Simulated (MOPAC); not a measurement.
# PM6-ORG run of C6H5N (SMILES N#CC1=CCC=C1)

Aim: the vertical ionisation energy of C6H5N at PM6-ORG, from 2 runs. 

Program for the calculation: MOPAC 23.2.5.

9 further runs of the same task are left out: 1 that didn't finish, 8 set aside as unsound or not needed.

## (1) Starting point

C6H5N: 12 atoms, total charge 0, spin state singlet. As SMILES, `N#CC1=CCC=C1`. The shape was relaxed beforehand at PM6-ORG.

Bond lengths: N1–C2 1.157 Å, C2–C3 1.414 Å, C3–C4 1.354 Å, C4–C5 1.507 Å, C5–C6 1.509 Å, C3–C7 1.471 Å, C6–C7 1.348 Å, C4–H8 1.077 Å, C5–H9 1.103 Å, C5–H10 1.103 Å, C6–H11 1.076 Å, C7–H12 1.078 Å. Some angles: N1–C2–C3 179.8°, C2–C3–C4 127.3°, C2–C3–C7 123.0°, C4–C3–C7 109.7°, C3–C4–C5 108.9°, C4–C5–C6 102.9°, C5–C6–C7 109.8°, C3–C7–C6 108.6°, C3–C4–H8 128.6°, C5–C4–H8 122.4°.

## (2) The harmonic vibrations at PM6-ORG

Input file job.mop:

```
PM6-ORG FORCE THERMO(200,600,200) AUX(PRECISION=6) T=10M THREADS=1
frequencies of C6H5N

N      0.894771 1    -3.271058 1     0.997525 1
C      0.598435 1    -2.199273 1     0.677398 1
C      0.239349 1    -0.890321 1     0.280965 1
C     -0.509214 1     0.000656 1     0.973590 1
C     -0.634799 1     1.266909 1     0.165806 1
C      0.155709 1     0.950045 1    -1.080298 1
C      0.654646 1    -0.299681 1    -1.000091 1
H     -0.966535 1    -0.114776 1     1.942277 1
H     -1.686497 1     1.510949 1    -0.058996 1
H     -0.232852 1     2.141859 1     0.703372 1
H      0.267391 1     1.661124 1    -1.880720 1
H      1.259586 1    -0.818577 1    -1.726403 1
```

Launch:

```bash
mopac job.mop
```

job.out:

```text
MOPAC v23.2.5
PM6-ORG CALCULATION RESULTS
[...]
           Empirical Formula: C6 H5 N  =    12 atoms
      MOLECULAR POINT GROUP   :   Cs
[...]
 DIPOLE           X         Y         Z       TOTAL
 POINT-CHG.     3.303    -0.404     0.003     3.327
 HYBRID         0.399    -0.113     0.001     0.415
 SUM            3.702    -0.516     0.004     3.738
          GRADIENT NORM =   0.03316
[...]
          ZERO POINT ENERGY      55.883 KCAL/MOL
[...]
 FREQUENCY           157.23         C  4 -- C  5         +20.1% (246.0%)      0.0%
[...]
 FREQUENCY           176.02         C  3 -- C  6         +15.2% (316.8%)      0.0%
[...]
 FREQUENCY          2879.44         C  5 -- H 10         +49.0% ( 70.4%)     97.2%
[...]
 FREQUENCY          2959.78         C  7 -- H 12         +55.5% ( 75.8%)    100.0%
[...]
 FREQUENCY          2962.94         C  4 -- H  8         +90.6% ( 96.8%)    100.0%
[...]
 FREQUENCY          2973.40         C  6 -- H 11         +49.9% ( 72.4%)     99.9%
[...]
   TEMP. (K)   PARTITION FUNCTION   H.O.F.    ENTHALPY  HEAT CAPACITY ENTROPY
                                   KCAL/MOL   CAL/MOLE    CAL/K/MOL  CAL/K/MOL
 298.00  VIB.     0.6560D+01                  1873.7528    15.5809    10.0258
         ROT.     0.1746D+06                   888.2803     2.9808    26.9671
         INT.     0.1146D+07                  2762.0331    18.5617    36.9929
         TRA.     0.8408D+27                  1480.4672     4.9680    39.4383
         TOT.                       61.662    4242.5003    23.5297    76.4312
 200.00  VIB.     0.2539D+01                   687.8751     8.7180     5.2913
         ROT.     0.9601D+05                   596.1613     2.9808    25.7784
[...]
           FORCE CONSTANT IN CARTESIAN COORDINATES (Millidynes/A)
    ATOM   CHEMICAL       X               Y               Z
   NUMBER   SYMBOL  FORCE CONSTANT  FORCE CONSTANT  FORCE CONSTANT
      1       N       21.584819        0.331677        0.330415
      2       C       27.610292        1.825798        1.449005
      3       C       14.439704       10.650511        2.130921
      4       C        9.155096       13.175541        2.240894
      5       C        8.378464        7.642503        6.893007
      6       C       14.270783        8.337387        2.242132
      7       C       12.836683       10.361973        2.090297
      8       H        0.953498        4.616674        0.361232
      9       H        1.652703        1.034917        2.751941
     10       H        1.653081        1.058747        2.727732
[...]
 * JOB ENDED NORMALLY *
[...]
```

It took 0.22 s on 1 thread of Arm Neoverse V1, shared host.

## (3) The doublet cation: the energy at PM6-ORG

Input file run.mop:

```
pm6-org 1scf disp doublet uhf charge=1 threads=1 aux(precision=6)
C6H5N

N      0.894771 1    -3.271058 1     0.997525 1
C      0.598435 1    -2.199273 1     0.677398 1
C      0.239349 1    -0.890321 1     0.280965 1
C     -0.509214 1     0.000656 1     0.973590 1
C     -0.634799 1     1.266909 1     0.165806 1
C      0.155709 1     0.950045 1    -1.080298 1
C      0.654646 1    -0.299681 1    -1.000091 1
H     -0.966535 1    -0.114776 1     1.942277 1
H     -1.686497 1     1.510949 1    -0.058996 1
H     -0.232852 1     2.141859 1     0.703372 1
H      0.267391 1     1.661124 1    -1.880720 1
H      1.259586 1    -0.818577 1    -1.726403 1
```

Launch:

```bash
mopac run.mop
```

run.out (excerpt; [...] marks lines left out):

```text
MOPAC v23.2.5
PM6-ORG CALCULATION RESULTS
[...]
           Empirical Formula: C6 H5 N  =    12 atoms
      MOLECULAR POINT GROUP   :   Cs
[...]
     SCF FIELD WAS ACHIEVED
[...]
                              SUM =        271.83629 KCAL/MOL = FINAL HEAT OF FORMATION
          TOTAL ENERGY            =       -957.95704 EV
          ELECTRONIC ENERGY       =      -3888.93185 EV
          CORE-CORE REPULSION     =       2930.97481 EV
          COSMO AREA              =        133.94 SQUARE ANGSTROMS
          COSMO VOLUME            =        122.13 CUBIC ANGSTROMS
          IONIZATION POTENTIAL    =         16.201248 EV
          ALPHA SOMO LUMO (EV)    =        -16.261 -6.653
          BETA  SOMO LUMO (EV)    =        -16.201 -8.618
          NO. OF ALPHA ELECTRONS  =         17
          NO. OF BETA  ELECTRONS  =         16
          MOLECULAR WEIGHT        =         91.1122         POINT GROUP:  Cs
[...]
                             CARTESIAN COORDINATES
   1    N        0.894771000    -3.271058000     0.997525000
[...]
              NET ATOMIC CHARGES AND DIPOLE CONTRIBUTIONS
  ATOM NO.   TYPE          CHARGE      No. of ELECS.   s-Pop       p-Pop
    1          N           0.074377        4.9256     1.87486     3.05077
    2          C          -0.031088        4.0311     1.05489     2.97620
    3          C           0.124195        3.8758     1.04922     2.82659
    4          C           0.181053        3.8189     1.09200     2.72695
    5          C          -0.183572        4.1836     1.01541     3.16816
    6          C           0.173707        3.8263     1.08392     2.74238
    7          C          -0.008806        4.0088     1.06676     2.94205
    8          H           0.121495        0.8785     0.87851
    9          H           0.147244        0.8528     0.85276
   10          H           0.147233        0.8528     0.85277
   11          H           0.119432        0.8806     0.88057
   12          H           0.134730        0.8653     0.86527
 DIPOLE           X         Y         Z       TOTAL
 POINT-CHG.    -1.268     4.182    -1.036     4.491
 HYBRID        -0.170     0.466    -0.060     0.499
 SUM           -1.439     4.647    -1.096     4.987
[...]
                    (S**2)  =    0.811094
[...]
 * JOB ENDED NORMALLY *
[...]
```

Run time: 0.04 s. Hardware: 1 thread of Arm Neoverse V1, shared host.

## (4) Summary of results

Level: PM6-ORG.

```
                                          quantity           value
                 run 2, PM6-ORG: heat of formation   61.7 kcal/mol
        run 2, PM6-ORG: lowest harmonic wavenumber        157 cm⁻¹
       run 2, PM6-ORG: highest harmonic wavenumber       2973 cm⁻¹
                 run 2, PM6-ORG: zero-point energy    233.8 kJ/mol
                      doublet cation: total energy    -35.20427 Eh
        doublet cation: HOMO energy (over α and β)       -16.20 eV
        doublet cation: LUMO energy (over α and β)        -8.62 eV
                 doublet cation: dispersion energy   -84.04 kJ/mol
                 doublet cation: heat of formation  271.8 kcal/mol
                              doublet cation: ⟨S²⟩           0.811
vertical ionisation energy (to the doublet cation)        9.114 eV
```

**Reading.** Removing an electron at fixed nuclei costs 9.11 eV (210 kcal/mol). All 30 modes (run 2, PM6-ORG) are real, so the shape is a minimum at this level.
